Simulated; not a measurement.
# TiCd2: a trial structure relaxed, part 3 of 3

Where does TiCd2 go from the start given, CaCl2 type (Pnnm, No. 58)?

DFT PBE, scalar-relativistic, plane waves, PAW. Earlier steps stand in the parts before.

## (5) Full relaxation

input.yaml

```yaml
crystal:
  lattice:
    - [-1.5319109842, 2.5295927989, 4.0498402228]
    - [1.5319109842, -2.5295927989, 4.0498402228]
    - [1.5319109842, 2.5295927989, -4.0498402228]
  atoms:
    - { symbol: Ti, position: [0.0, 0.0, 0.0] }
    - { symbol: Cd, position: [0.6820739215, 0.1820739215, 0.5] }
    - { symbol: Cd, position: [0.3179260785, 0.8179260785, 0.5] }
basis:
  ecutwfc: 420
kpoints:
  mp_grid: { grid: [18, 18, 18] }
hamiltonian:
  xc: pbe
scf:
  occupations: { method: gaussian, width: 0.1 }
output:
  forces: true
  stress: true
  eigenvalues: true
  write_density: true
  write_potential: true
  elf: true
  volumetric_format: npy
relax:
  adjacent_minimum: "off"
  f_tol: 0.01
  max_steps: 80
  cell: { stress_tol: 0.05 }
```

Command:

```bash
$ dft run input.yaml --threads 1 --pin off --max-ram 2560MiB --backend cpu --events-out ev --progress --plain --runs-dir out
```

The log of the run:

```text
Warning: RAYON_NUM_THREADS=1 ignored (pool sized by the plan → 1); use --threads N
Engine: dft, x86_64-unknown-linux-gnu
Pseudopotentials: kind: paw
Pseudopotential: Ti, paw, valence charge 12, recommended cutoff 420 eV (normal), Ti.paw
Pseudopotential: Cd, paw, valence charge 20, recommended cutoff 420 eV (normal), Cd.paw
Functional definition: PBE
  parameter kappa = 0.804
  parameter beta = 0.06672455060314922
  exchange = pbe_x(kappa = kappa, mu = beta*pi^2/3)
  correlation = pbe_c(beta = beta)
Crystal: 3 atoms, lattice volume = 62.774 Å³
Basis set: ecut = 420 eV, 1213 PW (Γ), exchange–correlation on 72×72×72 points (8 copies of the dense FFT grid, shifted against one another)
Bands: 32, of which v1, the nominal top of the filled ones, is band 26 counted from 1 (25 counted from 0)
Symmetry: 8 space group operations
Space group: Immm (ITA 71), of the structure as read, at distance tolerance 4.0e-5 Å
k-points: 865 of 5832
Non-local potential: Ti, projectors of the file, l = 0: 3, l = 1: 2, l = 2: 3, l = 3: 1
Non-local potential: Cd, projectors of the file, l = 0: 3, l = 1: 2, l = 2: 2, l = 3: 1
PAW form: soft (Blöchl's): semilocal exchange-correlation on the pseudo side does not see the compensation charge
PAW one-centre angular grid: Ti, 590 points (default); XC on 64 Gauss nodes
PAW one-centre angular grid: Cd, 590 points (default); XC on 64 Gauss nodes
Initial density: superposition of atomic densities (neutral atoms: chi_scale 0, normalization atom), corrected by the library's trained network
Initial wavefunctions: pseudopotential atomic-orbital guess
Functional: x = pbe(κ = 0.804, μ = 0.2195149727645171), c = pbe(β = 0.06672455060314922)
SCF iter   1: F=—  HF=-19007.732720 eV  |F-HF|=—  |Δ(HF+E_count)|=         —  Δρ=4.72e-3  dr2=1.09e-2  ethr=1.77e-3  ⟨swp⟩=5.0  Hψ=91877  notcnv=0
preconditioner: auto → Kerker (q_TF=auto, 2.644 Å⁻¹)  [metal: Δε(μ)=0.002 eV  Ē_g=9.099 eV  σ=0.100 eV  W_gap=0.01  n_scr=20 (ndim 8)  ℏωp=24.8 eV  f_vac=0.000  D(μ)=1.93/eV (n_scr^D=10)]
SCF iter   2: F=—  HF=-19007.732025 eV  |F-HF|=—  |Δ(HF+E_count)|=   6.95e-4  Δρ=2.42e-3  dr2=3.27e-3  ethr=2.10e-5  ⟨swp⟩=1.9  Hψ=36387  notcnv=0
SCF iter   3: F=—  HF=-19007.731705 eV  |F-HF|=—  |Δ(HF+E_count)|=   3.20e-4  Δρ=5.33e-4  dr2=1.70e-4  ethr=6.28e-6  ⟨swp⟩=1.9  Hψ=28890  notcnv=0
SCF iter   4: F=—  HF=-19007.731709 eV  |F-HF|=—  |Δ(HF+E_count)|=   3.23e-6  Δρ=1.49e-4  dr2=1.95e-5  ethr=3.26e-7  ⟨swp⟩=1.9  Hψ=29001  notcnv=0
SCF iter   5: F=—  HF=-19007.731714 eV  |F-HF|=—  |Δ(HF+E_count)|=   5.32e-6  Δρ=4.31e-5  dr2=1.84e-6  ethr=3.75e-8  ⟨swp⟩=2.7  Hψ=40240  notcnv=0
SCF iter   6: F=—  HF=-19007.731714 eV  |F-HF|=—  |Δ(HF+E_count)|=   1.02e-7  Δρ=1.85e-5  dr2=2.68e-7  ethr=3.54e-9  ⟨swp⟩=2.1  Hψ=40735  notcnv=0
SCF iter   7: F=-19007.731714 eV  HF=-19007.731714 eV  |F-HF|=1.02e-8  |Δ(HF+E_count)|=   1.76e-8  Δρ=6.13e-6  dr2=2.88e-8  ethr=1.92e-10  ⟨swp⟩=8.6  Hψ=146808  notcnv=0
SCF 1 converged in 7 iterations: F = -19007.731714 eV  dr2 = 2.88e-8
relax step   1: F+E_penalty+E_count = -19007.73171372 eV  Δ(F+E_penalty+E_count) = +0.000e0 eV  max|allowed force component| = 3.831e-2 eV/Å  Δτ_max = 0.0000 Å  P = +0.074 GPa  Ω = 62.774 Å³  (7 SCF iters, dr2 threshold 1.00e-7 eV, accepted)
Crystal: 3 atoms, lattice volume = 62.945 Å³
Basis set: ecut = 420 eV, 1209 PW (Γ), exchange–correlation on 72×72×72 points (8 copies of the dense FFT grid, shifted against one another)
Initial density: handed on by an earlier stage of this run
Initial wavefunctions: those handed on with the density
iter 1 solved again at ethr=9.41e-7 eV; its pass at ethr=3.10e-3 eV (dr2=4.89e-4 eV) is discarded
SCF iter   1: F=—  HF=-19007.733074 eV  |F-HF|=—  |Δ(HF+E_count)|=         —  Δρ=6.94e-4  dr2=4.60e-4  ethr=9.41e-7  ⟨swp⟩=1.4  Hψ=127027  notcnv=0
preconditioner: auto → Kerker (q_TF=auto, 2.643 Å⁻¹)  [metal: Δε(μ)=0.001 eV  Ē_g=9.073 eV  σ=0.100 eV  W_gap=0.01  n_scr=16 (ndim 8)  ℏωp=24.8 eV  f_vac=0.000  D(μ)=2.03/eV (n_scr^D=14)]
SCF iter   2: F=—  HF=-19007.733014 eV  |F-HF|=—  |Δ(HF+E_count)|=   5.95e-5  Δρ=3.64e-4  dr2=1.51e-4  ethr=8.84e-7  ⟨swp⟩=1.0  Hψ=27682  notcnv=0
SCF iter   3: F=—  HF=-19007.732992 eV  |F-HF|=—  |Δ(HF+E_count)|=   2.27e-5  Δρ=8.56e-5  dr2=1.02e-5  ethr=2.91e-7  ⟨swp⟩=1.8  Hψ=29415  notcnv=0
SCF iter   4: F=—  HF=-19007.732989 eV  |F-HF|=—  |Δ(HF+E_count)|=   2.19e-6  Δρ=3.01e-5  dr2=6.20e-7  ethr=1.97e-8  ⟨swp⟩=2.0  Hψ=30802  notcnv=0
iter 5 did not close the SCF: its close was put off for the readings that it lacked (scf_convergence_deferred on its scf_iter line)
SCF iter   5: F=-19007.732989 eV  HF=-19007.732989 eV  |F-HF|=1.35e-8  |Δ(HF+E_count)|=   4.15e-8  Δρ=7.83e-6  dr2=5.20e-8  ethr=1.19e-9  ⟨swp⟩=2.8  Hψ=40635  notcnv=0
SCF iter   6: F=-19007.732989 eV  HF=-19007.732989 eV  |F-HF|=4.37e-9  |Δ(HF+E_count)|=  6.04e-10  Δρ=3.82e-6  dr2=9.01e-9  ethr=1.00e-10  ⟨swp⟩=4.8  Hψ=140715  notcnv=0
SCF 2 converged in 6 iterations: F = -19007.732989 eV  dr2 = 9.01e-9
relax step   2: F+E_penalty+E_count = -19007.73298928 eV  Δ(F+E_penalty+E_count) = -1.276e-3 eV  max|allowed force component| = 2.914e-2 eV/Å  Δτ_max = 0.0074 Å  P = -0.021 GPa  Ω = 62.945 Å³  energy of the carried Pulay correction = -4.974e-5 eV  (6 SCF iters, dr2 threshold 3.00e-7 eV, accepted)
Crystal: 3 atoms, lattice volume = 62.920 Å³
Basis set: ecut = 420 eV, 1217 PW (Γ), exchange–correlation on 72×72×72 points (8 copies of the dense FFT grid, shifted against one another)
iter 1 solved again at ethr=6.68e-8 eV; its pass at ethr=3.10e-3 eV (dr2=3.47e-5 eV) is discarded
SCF iter   1: F=—  HF=-19007.733078 eV  |F-HF|=—  |Δ(HF+E_count)|=         —  Δρ=2.73e-4  dr2=3.07e-5  ethr=6.68e-8  ⟨swp⟩=3.0  Hψ=126688  notcnv=0
preconditioner: auto → Kerker (q_TF=auto, 2.643 Å⁻¹)  [metal: Δε(μ)=0.002 eV  Ē_g=9.065 eV  σ=0.100 eV  W_gap=0.01  n_scr=16 (ndim 8)  ℏωp=24.8 eV  f_vac=0.000  D(μ)=2.00/eV (n_scr^D=14)]
SCF iter   2: F=—  HF=-19007.733078 eV  |F-HF|=—  |Δ(HF+E_count)|=   6.75e-8  Δρ=1.50e-4  dr2=9.39e-6  ethr=5.91e-8  ⟨swp⟩=1.0  Hψ=27716  notcnv=0
SCF iter   3: F=—  HF=-19007.733078 eV  |F-HF|=—  |Δ(HF+E_count)|=   2.53e-7  Δρ=3.27e-5  dr2=5.60e-7  ethr=1.81e-8  ⟨swp⟩=2.3  Hψ=39897  notcnv=0
iter 4 did not close the SCF: its close was put off for the readings that it lacked (scf_convergence_deferred on its scf_iter line)
SCF iter   4: F=-19007.733078 eV  HF=-19007.733078 eV  |F-HF|=5.30e-9  |Δ(HF+E_count)|=   6.11e-8  Δρ=8.14e-6  dr2=3.86e-8  ethr=1.08e-9  ⟨swp⟩=2.4  Hψ=42481  notcnv=0
iter 5 did not close the SCF: its close was put off for the readings that it lacked (scf_convergence_deferred on its scf_iter line)
SCF iter   5: F=-19007.733078 eV  HF=-19007.733078 eV  |F-HF|=1.38e-9  |Δ(HF+E_count)|=   3.58e-9  Δρ=2.68e-6  dr2=3.75e-9  ethr=7.43e-11  ⟨swp⟩=2.0  Hψ=39020  notcnv=0
SCF iter   6: F=-19007.733078 eV  HF=-19007.733078 eV  |F-HF|=2.11e-10  |Δ(HF+E_count)|=  3.78e-10  Δρ=8.37e-7  dr2=5.46e-10  ethr=7.21e-12  ⟨swp⟩=4.7  Hψ=142639  notcnv=0
SCF 3 converged in 6 iterations: F = -19007.733078 eV  dr2 = 5.46e-10
relax step   3: F+E_penalty+E_count = -19007.73307822 eV  Δ(F+E_penalty+E_count) = -8.894e-5 eV  max|allowed force component| = 1.251e-2 eV/Å  Δτ_max = 0.0055 Å  P = +0.030 GPa  Ω = 62.920 Å³  energy of the carried Pulay correction = -4.246e-5 eV  (6 SCF iters, dr2 threshold 5.31e-8 eV, accepted)
iter 1 solved again at ethr=1.77e-8 eV; its pass at ethr=3.10e-3 eV (dr2=9.21e-6 eV) is discarded
SCF iter   1: F=—  HF=-19007.733108 eV  |F-HF|=—  |Δ(HF+E_count)|=         —  Δρ=1.15e-4  dr2=8.31e-6  ethr=1.77e-8  ⟨swp⟩=2.1  Hψ=118703  notcnv=0
preconditioner: auto → Kerker (q_TF=auto, 2.643 Å⁻¹)  [metal: Δε(μ)=0.001 eV  Ē_g=9.067 eV  σ=0.100 eV  W_gap=0.00  n_scr=16 (ndim 8)  ℏωp=24.8 eV  f_vac=0.000  D(μ)=2.00/eV (n_scr^D=14)]
SCF iter   2: F=—  HF=-19007.733111 eV  |F-HF|=—  |Δ(HF+E_count)|=   3.19e-6  Δρ=6.56e-5  dr2=2.84e-6  ethr=1.60e-8  ⟨swp⟩=1.0  Hψ=27700  notcnv=0
SCF iter   3: F=—  HF=-19007.733111 eV  |F-HF|=—  |Δ(HF+E_count)|=   1.96e-7  Δρ=1.40e-5  dr2=1.79e-7  ethr=5.46e-9  ⟨swp⟩=1.5  Hψ=28275  notcnv=0
iter 4 did not close the SCF: its close was put off for the readings that it lacked (scf_convergence_deferred on its scf_iter line)
SCF iter   4: F=-19007.733111 eV  HF=-19007.733111 eV  |F-HF|=4.99e-9  |Δ(HF+E_count)|=   2.17e-8  Δρ=4.42e-6  dr2=1.24e-8  ethr=3.45e-10  ⟨swp⟩=2.0  Hψ=38803  notcnv=0
iter 5 did not close the SCF: its close was put off for the readings that it lacked (scf_convergence_deferred on its scf_iter line)
SCF iter   5: F=-19007.733111 eV  HF=-19007.733111 eV  |F-HF|=4.47e-10  |Δ(HF+E_count)|=   1.86e-9  Δρ=1.29e-6  dr2=9.34e-10  ethr=2.38e-11  ⟨swp⟩=2.1  Hψ=41258  notcnv=0
SCF iter   6: F=-19007.733111 eV  HF=-19007.733111 eV  |F-HF|=4.37e-11  |Δ(HF+E_count)|=  1.78e-10  Δρ=3.80e-7  dr2=1.31e-10  ethr=1.80e-12  ⟨swp⟩=4.0  Hψ=131428  notcnv=0
SCF 4 converged in 6 iterations: F = -19007.733111 eV  dr2 = 1.31e-10
relax step   4: F+E_penalty+E_count = -19007.73311084 eV  Δ(F+E_penalty+E_count) = -3.262e-5 eV  max|allowed force component| = 2.915e-4 eV/Å  Δτ_max = 0.0014 Å  P = -0.007 GPa  Ω = 62.945 Å³  energy of the carried Pulay correction = -4.988e-5 eV  (6 SCF iters, dr2 threshold 2.03e-8 eV, accepted)
Initial wavefunctions: pseudopotential atomic-orbital guess (no wavefunctions were taken with the density)
iter 1 solved again at ethr=1.36e-8 eV; its pass at ethr=3.10e-3 eV (dr2=7.05e-6 eV) is discarded
SCF iter   1: F=—  HF=-19007.733135 eV  |F-HF|=—  |Δ(HF+E_count)|=         —  Δρ=5.94e-5  dr2=6.86e-8  ethr=1.36e-8  ⟨swp⟩=3.0  Hψ=164565  notcnv=0
preconditioner: auto → Kerker (q_TF=auto, 2.643 Å⁻¹)  [metal: Δε(μ)=0.001 eV  Ē_g=9.065 eV  σ=0.100 eV  W_gap=0.01  n_scr=16 (ndim 8)  ℏωp=24.8 eV  f_vac=0.000  D(μ)=2.00/eV (n_scr^D=14)]
SCF iter   2: F=—  HF=-19007.733145 eV  |F-HF|=—  |Δ(HF+E_count)|=   1.00e-5  Δρ=3.02e-5  dr2=1.82e-8  ethr=1.32e-10  ⟨swp⟩=1.6  Hψ=29653  notcnv=0
SCF iter   3: F=—  HF=-19007.733148 eV  |F-HF|=—  |Δ(HF+E_count)|=   2.83e-6  Δρ=8.75e-7  dr2=8.13e-11  ethr=3.50e-11  ⟨swp⟩=2.6  Hψ=43875  notcnv=0
iter 4 did not close the SCF: its close was put off for the readings that it lacked (scf_convergence_deferred on its scf_iter line)
SCF iter   4: F=-19007.733148 eV  HF=-19007.733148 eV  |F-HF|=5.46e-11  |Δ(HF+E_count)|=   1.15e-9  Δρ=2.11e-7  dr2=1.50e-11  ethr=1.00e-12  ⟨swp⟩=1.0  Hψ=27743  notcnv=0
iter 5 did not close the SCF: its close was put off for the readings that it lacked (scf_convergence_deferred on its scf_iter line)
SCF iter   5: F=-19007.733148 eV  HF=-19007.733148 eV  |F-HF|=0.00e0  |Δ(HF+E_count)|=  5.46e-11  Δρ=3.82e-8  dr2=1.68e-12  ethr=1.00e-12  ⟨swp⟩=1.0  Hψ=27680  notcnv=0
iter 6 did not close the SCF: its close was put off for the readings that it lacked (scf_convergence_deferred on its scf_iter line)
SCF iter   6: F=-19007.733148 eV  HF=-19007.733148 eV  |F-HF|=1.46e-11  |Δ(HF+E_count)|=    0.00e0  Δρ=1.42e-8  dr2=1.55e-13  ethr=1.00e-12  ⟨swp⟩=1.0  Hψ=27680  notcnv=0
iter 7 did not close the SCF: its close was put off for the readings that it lacked (scf_convergence_deferred on its scf_iter line)
SCF iter   7: F=-19007.733148 eV  HF=-19007.733148 eV  |F-HF|=7.28e-12  |Δ(HF+E_count)|=  7.28e-12  Δρ=4.41e-9  dr2=1.09e-14  ethr=1.00e-12  ⟨swp⟩=1.0  Hψ=27680  notcnv=0
SCF iter   8: F=-19007.733148 eV  HF=-19007.733148 eV  |F-HF|=1.09e-11  |Δ(HF+E_count)|=    0.00e0  Δρ=1.40e-9  dr2=1.81e-15  ethr=1.00e-12  ⟨swp⟩=2.1  Hψ=74322  notcnv=0
SCF 5 converged in 8 iterations: F = -19007.733148 eV  dr2 = 1.81e-15
relax step   5: F+E_penalty+E_count = -19007.73314798 eV  Δ(F+E_penalty+E_count) = -3.714e-5 eV  max|allowed force component| = 2.831e-4 eV/Å  Δτ_max = 0.0000 Å  P = -0.007 GPa  Ω = 62.945 Å³  stress off target by 1.76e-2 GPa  SCF on the basis re-selected at this cell (its energy is not comparable with the rows above)  (8 SCF iters)
basis re-selected at this cell: Δ(F+E_penalty+E_count) = -3.714e-5 eV, ΔP = -0.000 GPa vs the last step (what re-selecting the basis moved, of the pressure what is left beyond the Pulay correction that the steps carried, after the strain that the cell walked since its last selection, with what the two solves' SCF thresholds leave and, on support functions, any second-order correction that the steps lacked; it is no measure of the basis error at this ecutwfc). This SCF's stress stands 1.76e-2 GPa from its target on what of the cell is left free (relax.cell.stress_tol is 5.00e-2 GPa) and its largest allowed force component is 2.83e-4 eV/Å (relax.f_tol is 1.00e-2 eV/Å): within both
SCF converged after 8 iterations
Free energy (F): -19007.733148 eV
Harris-Foulkes:  -19007.733148 eV  (|F-HF|=1.09e-11)
Internal energy: -19007.723158 eV  (E = F + TS)
E sigma→0 (E₀):  -19007.728153 eV
Entropy (-TS):   -0.009990 eV (-3.330 meV/atom)
Fermi energy:    13.640463 eV
--- Per-component energies (eV) ---
  E_band       = -981.899238
  E_kinetic    = 1280.058050
  E_local      = -7040.416065  (includes V_loc(G=0)·N_el)
  E_nonlocal   = 72.321415
  E_hartree    = 3258.285832
  E_xc         = -451.539133
  E_vxc        = -566.079810  (∫ρ·V_xc dr)
  E_paw        = -9209.943977  (= ΣΔE_a)
  E_vpaw       = -1244.354641  (= ΣTr[D̂ρ^β])
  E_aug_tail   = 0.000147  (compensation charges beyond the density's cutoff)
  E_ewald      = -6916.489428
  E_smearing   = -0.009990  (= −TS)
  E_closure    = 0.000000  (closes the sum)
  Σ components = -19007.733148   (vs F -19007.733148, Δ=0.00e0)
--- Forces (eV/Å), atoms counted from 1 ---
  atom   1  Ti     0.00000000    -0.00000000     0.00000000
  atom   2  Cd     0.00000000    -0.00000000    -0.00028308
  atom   3  Cd     0.00000000     0.00000000     0.00028308
  max |Σ_I F_I| component: 6.94e-18 eV/Å
--- Stress (GPa, compression-positive) ---
        0.001425       0.000000       0.000000
        0.000000      -0.017640      -0.000000
        0.000000      -0.000000      -0.005695
  P = ⅓ Tr σ = -0.0073 GPa (-0.073 kbar)
--- Band table (eV; the first three rows and the last of 865) ---
  k-point 0: bands = ["-89.2248", "-89.2220", "-50.2933", "-50.2757", "-50.2624", "-50.2519", "-50.2478", "-50.2383", "-43.7478", "-20.1291", "-20.0730", "-19.7290", "4.2645", "4.3831", "4.6226", "4.6850", "4.8494", "4.9541", "5.0332", "5.0383", "5.2357", "5.4418", "5.5223", "11.7719", "12.2649", "12.9588", "14.5854", "14.9154", "15.2212", "16.4304", "16.4662", "17.5012"]
  k-point 1: bands = ["-89.2248", "-89.2220", "-50.2930", "-50.2760", "-50.2623", "-50.2525", "-50.2486", "-50.2382", "-43.7473", "-20.1285", "-20.0725", "-19.7350", "4.2920", "4.3911", "4.6086", "4.6909", "4.8575", "4.9215", "5.0251", "5.0563", "5.2329", "5.4306", "5.5976", "11.7307", "12.2989", "13.0148", "14.4796", "15.0263", "15.1054", "16.3299", "16.4930", "17.6663"]
  k-point 2: bands = ["-89.2246", "-89.2220", "-50.2920", "-50.2768", "-50.2620", "-50.2542", "-50.2508", "-50.2381", "-43.7456", "-20.1267", "-20.0708", "-19.7522", "4.3696", "4.4035", "4.6003", "4.6861", "4.8622", "4.8650", "5.0138", "5.0743", "5.2254", "5.4001", "5.8281", "11.6323", "12.3990", "13.1764", "14.2511", "14.8257", "15.2808", "16.0915", "16.6534", "18.1459"]
  k-point 864: bands = ["-89.2235", "-89.2234", "-50.2952", "-50.2738", "-50.2609", "-50.2536", "-50.2462", "-50.2400", "-43.7476", "-20.1310", "-20.0729", "-19.7289", "4.1537", "4.4176", "4.6417", "4.6710", "4.8880", "4.8924", "4.9978", "5.0207", "5.2566", "5.4050", "7.8568", "8.7235", "11.8784", "11.9358", "13.6979", "13.9771", "15.0850", "15.1973", "16.3860", "21.5368"]
--- Relaxed structure (4 steps of the walk, 4 accepted, 1 SCFs on fresh bases) ---
  F+E_penalty+E_count = -19007.73314798 eV   max|allowed force component| = 2.831e-4 eV/Å   (the final SCF, on the basis selected at the relaxed cell)
  cell:  # Å, volume = 62.9451 Å³
    - [-1.5406216522106615, 2.5381376528340356, 4.024306119420543]
    - [1.5406216522106615, -2.5381376528340356, 4.024306119420543]
    - [1.5406216522106615, 2.5381376528340356, -4.024306119420543]
  atoms:
    - { symbol: Ti, position: [-9.120454407591317e-36, -3.2739778063068127e-37, -9.447852188221998e-36] }
    - { symbol: Cd, position: [0.6816675988287241, 0.18166759882872408, 0.5] }
    - { symbol: Cd, position: [0.318332401171276, 0.8183324011712758, 0.5] }
```

Wall time 10 min (1 thread of Intel Xeon Platinum 8259CL at 2.50GHz (Skylake/Cascade Lake), shared host); peak memory 1.4 GiB.

The steps of the relaxation:

| step | energy from step 1 (eV/cell) | largest force component (eV/Å) | pressure (GPa) | volume (Å³) |
| --- | --- | --- | --- | --- |
| 1 | 0.0000 | 0.0383 | 0.07 | 62.77 |
| 2 | -0.0013 | 0.0291 | -0.02 | 62.94 |
| 3 | -0.0014 | 0.0125 | 0.03 | 62.92 |
| 4 | -0.0014 | 0.0003 | -0.01 | 62.95 |
| 5 | -0.0014 | 0.0003 | -0.01 | 62.95 |

Step 1 is the start. Step 5 repeats the geometry before it on a plane-wave basis chosen anew for that cell, so its energy need not be comparable with the rows above.

Lengths and angles in the start's conventional setting:

|  | before | after | change |
| --- | --- | --- | --- |
| a (Å) | 3.064 | 3.081 | +0.6 % |
| b (Å) | 5.059 | 5.076 | +0.3 % |
| c (Å) | 8.100 | 8.049 | -0.6 % |
| volume (Å³/atom) | 20.92 | 20.98 | +0.3 % |
| shortest distance (Å) | 2.928 | 2.924 | -0.1 % |
| space group (0.01 Å) | Immm | Immm | same |

The run keeps the 8 symmetry operations of the start, so it could not have lowered the symmetry.

Axes a, b and c in the maps are those of this run's conventional cell (a, b, c = 3.081, 5.076, 8.049 Å).

Density in a lattice plane of the grid's cell (edges 3.08 and 8.05 Å, at 0.000 of the third edge), which holds Ti and Cd.

Ten even steps from ' ' (0.06 e/Å³) to '@' (23.39 e/Å³):
```
--::              ::
                    
                    
                    
        ::--::      
      ::**@@**::    
      ..++%%++..    
        ......      
                    
                    
                    
        ......      
      ..++%%++..    
      ::**@@**::    
        ::--::      
                    
                    
                    
--::              ::
==--..          ..--
```
Columns run along the first of these edges and rows up along the second, over one cell in 10 and 20 even steps from the bottom left corner. Atoms in the plane (fractional): Ti at (0.00, 0.00), Cd at (0.50, 0.68), Cd at (0.50, 0.32).

ELF in the same plane.

Ten even steps from ' ' (0.00) to '@' (0.87):
```
++****::--++--::****
==--..::==++==::..--
....::----------::..
::::::::::--::::::::
::::::==++**++==::::
..::--++%%@@%%++--::
....--++##@@##++--..
....::--==++==--::..
....::::::::::::::..
..::--------------::
....::::::::::::::..
....::--==++==--::..
....--++##@@##++--..
..::--++%%@@%%++--::
::::::==++**++==::::
::::::::::--::::::::
....::----------::..
==--..::==++==::..--
++****::--++--::****
  --##==--++--==##--
```
Columns run along the first of these edges and rows up along the second, over one cell in 10 and 20 even steps from the bottom left corner. Atoms in the plane (fractional): Ti at (0.00, 0.00), Cd at (0.50, 0.68), Cd at (0.50, 0.32).

Both are smooth fields of the valence electrons: close to the nuclei they are not physical.

Maxima of ELF outside the ion cores: 0.51 between the atoms, 1.6 Å from Ti.

## (6) Results

This closing draws on all 3 parts. Changes of volume or cell count from the first structure of part 1.

Formation energies count from the elements, computed with the same settings in runs not shown here.

| quantity | value |
| --- | --- |
| cell (conventional) | a = 3.081 Å, b = 5.076 Å, c = 8.049 Å, α = 90.00°, β = 90.00°, γ = 90.00° |
| space group | Immm (No. 71) |
| volume | 20.98 Å³/atom |
| gap on the mesh | none (metal) |
| formation energy from the elements | +0.281 eV/atom |

In words: The structure ended in another space group than at the start: Pnnm to Immm. The formation energy of +0.28 eV/atom is positive, so the elements lie lower than this structure; another structure of the compound can lie lower.
